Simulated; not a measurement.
# FeO2 (element-swapped structure): how the settings move a single-point run

Question: which choices in the input matter for FeO2 (element-swapped structure)?

Computed with an electronic-structure code (reference: DFT PBEsol+U, plane waves, PAW, scalar-relativistic, collinear spin, unless a step's input says otherwise).

### Step 1. The structure to begin with

The structure is tetragonal, space group P4_2/mnm (No. 136). The conventional cell has a = 4.622 Å, b = 4.622 Å, c = 3.038 Å, α = 90.00°, β = 90.00°, γ = 90.00°. Fe (site symmetry mmm) has 6 O at 1.99 Å as nearest neighbours. O (site symmetry m2m) is surrounded by 3 Fe at 1.99 Å.

As a file:

```cif
data_structure
_symmetry_space_group_name_H-M 'P 1'
_symmetry_Int_Tables_number 1
_cell_length_a 4.6220
_cell_length_b 4.6220
_cell_length_c 3.0383
_cell_angle_alpha 90.000
_cell_angle_beta 90.000
_cell_angle_gamma 90.000
_cell_volume 64.91
loop_
_atom_site_label
_atom_site_type_symbol
_atom_site_fract_x
_atom_site_fract_y
_atom_site_fract_z
_atom_site_occupancy
Fe1 Fe 0.00000 0.00000 0.00000 1
Fe2 Fe 0.50000 0.50000 0.50000 1
O1 O 0.30400 0.30400 0.00000 1
O2 O 0.69600 0.69600 0.00000 1
O3 O 0.80400 0.19600 0.50000 1
O4 O 0.19600 0.80400 0.50000 1
```

### Step 2. Reference

Contents of input.yaml:

```yaml
crystal:
  lattice:
    - [4.62198991, 0.0, 0.0]
    - [0.0, 4.62198991, 0.0]
    - [0.0, 0.0, 3.03827282]
  atoms:
    - { symbol: Fe, position: [0.0, 0.0, 0.0], spin: 3.8 }
    - { symbol: Fe, position: [0.5, 0.5, 0.5], spin: 3.8 }
    - { symbol: O, position: [0.304, 0.304, 0.0] }
    - { symbol: O, position: [0.696, 0.696, 0.0] }
    - { symbol: O, position: [0.804, 0.196, 0.5] }
    - { symbol: O, position: [0.196, 0.804, 0.5] }
kpoints:
  mp_grid: { grid: [4, 4, 6], shift: [0, 0, 0] }
magnetization:
  spin_polarized: true
scf:
  occupations: { method: fermi_dirac }
hamiltonian:
  pseudopotentials: { kind: paw }
  xc: pbesol
  hubbard:
    projectors: all-electron-ortho-atomic
    sites: [{ species: Fe, l: d, u_eff: 6.02 }]
basis:
  ecutwfc: 420
output:
  forces: true
  stress: true
  eigenvalues: true
```

On the command line:

```console
$ dft run input.yaml --threads 1 --pin off --max-ram 2560MiB --backend cpu --events-out ev --progress --plain --runs-dir out
```

### Step 3. Changing settings: dispersion d4

Changes to input.yaml since step 2:

```diff
@@ -24,2 +24,3 @@
     sites: [{ species: Fe, l: d, u_eff: 6.02 }]
+  dispersion: d4
 basis:
```

### Step 4. A run with other settings

Changes to input.yaml since step 2:

```diff
@@ -18,2 +18,4 @@
   occupations: { method: fermi_dirac }
+  algorithm: density_mixing
+  convergence: { dr2_threshold: 0.0001 }
 hamiltonian:
@@ -26,2 +28,3 @@
   ecutwfc: 420
+  ecutrho_ratio: 4
 output:
```

### Step 6. Changing settings: symmetry.detect false

Changes to input.yaml since step 2:

```diff
@@ -12,2 +12,3 @@
     - { symbol: O, position: [0.196, 0.804, 0.5] }
+  symmetry: { detect: false }
 kpoints:
```

### Step 7. Variant: starting moments, eigensolver.kind davidson

Changes to input.yaml since step 2:

```diff
@@ -8,6 +8,6 @@
     - { symbol: Fe, position: [0.5, 0.5, 0.5], spin: 3.8 }
-    - { symbol: O, position: [0.304, 0.304, 0.0] }
-    - { symbol: O, position: [0.696, 0.696, 0.0] }
-    - { symbol: O, position: [0.804, 0.196, 0.5] }
-    - { symbol: O, position: [0.196, 0.804, 0.5] }
+    - { symbol: O, position: [0.304, 0.304, 0.0], spin: 1.0 }
+    - { symbol: O, position: [0.696, 0.696, 0.0], spin: 2.0 }
+    - { symbol: O, position: [0.804, 0.196, 0.5], spin: 3.0 }
+    - { symbol: O, position: [0.196, 0.804, 0.5], spin: 1.0 }
 kpoints:
@@ -18,2 +18,3 @@
   occupations: { method: fermi_dirac }
+  eigensolver: { kind: davidson }
 hamiltonian:
```

(Steps that only read results are left out.)

Q: Predict the outcome of this session. Wanted: for each run, ending; energy change; pressure; abs. moment; force.

As calculated:

```
                                                                   run     ending                                     energy change  pressure (GPa)  abs. moment (μB)  force (eV/Å)  cycles   time
                                                             reference  converged                                                 0           -10.2              8.70          0.49      16   14 s
                                                      1: dispersion d4  converged  -128.6 meV/atom (offset of the dispersion model)           -12.0              8.70          0.49      16   14 s
2: scf.algorithm density_mixing, dr2_threshold 0.0001, ecutrho_ratio 4  converged                                      0.0 meV/atom           -10.2              8.70          0.49      16  7.2 s
                                              3: symmetry.detect false  converged                                      0.0 meV/atom           -10.2              8.70          0.49      17   41 s
                        4: starting moments, eigensolver.kind davidson  converged                                      0.0 meV/atom           -10.2              8.70          0.49      20   26 s
```

Residual by cycle in the longest SCF loop of each run; runs are numbered as in the table. The quantity is the density residual dr2, in eV.

```
cycle  reference    run 1   run 2    run 3    run 4
    1       16.2     16.2    13.4     16.2     29.2
    3        1.2      1.2   0.882      1.2     0.97
    4       1.72     1.72    1.32     1.72    0.221
    6     0.0629   0.0629  0.0423   0.0629    0.386
    8     8.4e-4   8.4e-4  2.1e-4   8.5e-4     0.64
   10    0.00114  0.00114  0.0324  0.00116   0.0163
   11     6.2e-4   6.2e-4  3.5e-4   6.1e-4  0.00324
   13     2.7e-6   2.7e-6  1.1e-4   2.7e-6   1.8e-4
   15     4.2e-7   4.2e-7  1.1e-4   1.3e-6   7.4e-6
   17          -        -       -   1.3e-8   1.1e-6
   18          -        -       -        -   3.1e-7
   20          -        -       -        -   2.6e-8
```

Of the converged runs whose energies compare with the reference's, none moves it noticeably. Of the variants the dearest is «symmetry.detect false» (41 s), the cheapest «scf.algorithm density_mixing, dr2_threshold 0.0001, ecutrho_ratio 4» (7.2 s), on a shared host.

The reference is no final answer either: its magnetic state comes from one start and may not be the lowest; the structure is made up and not relaxed.

Run times: 5 timed runs behind this (inputs of 6 atoms) needed 7.2 to 41 s of wall time each (median 14 s), on one thread of Intel Xeon 6975P-C (Granite Rapids). The machines were shared, and the program was a development build.
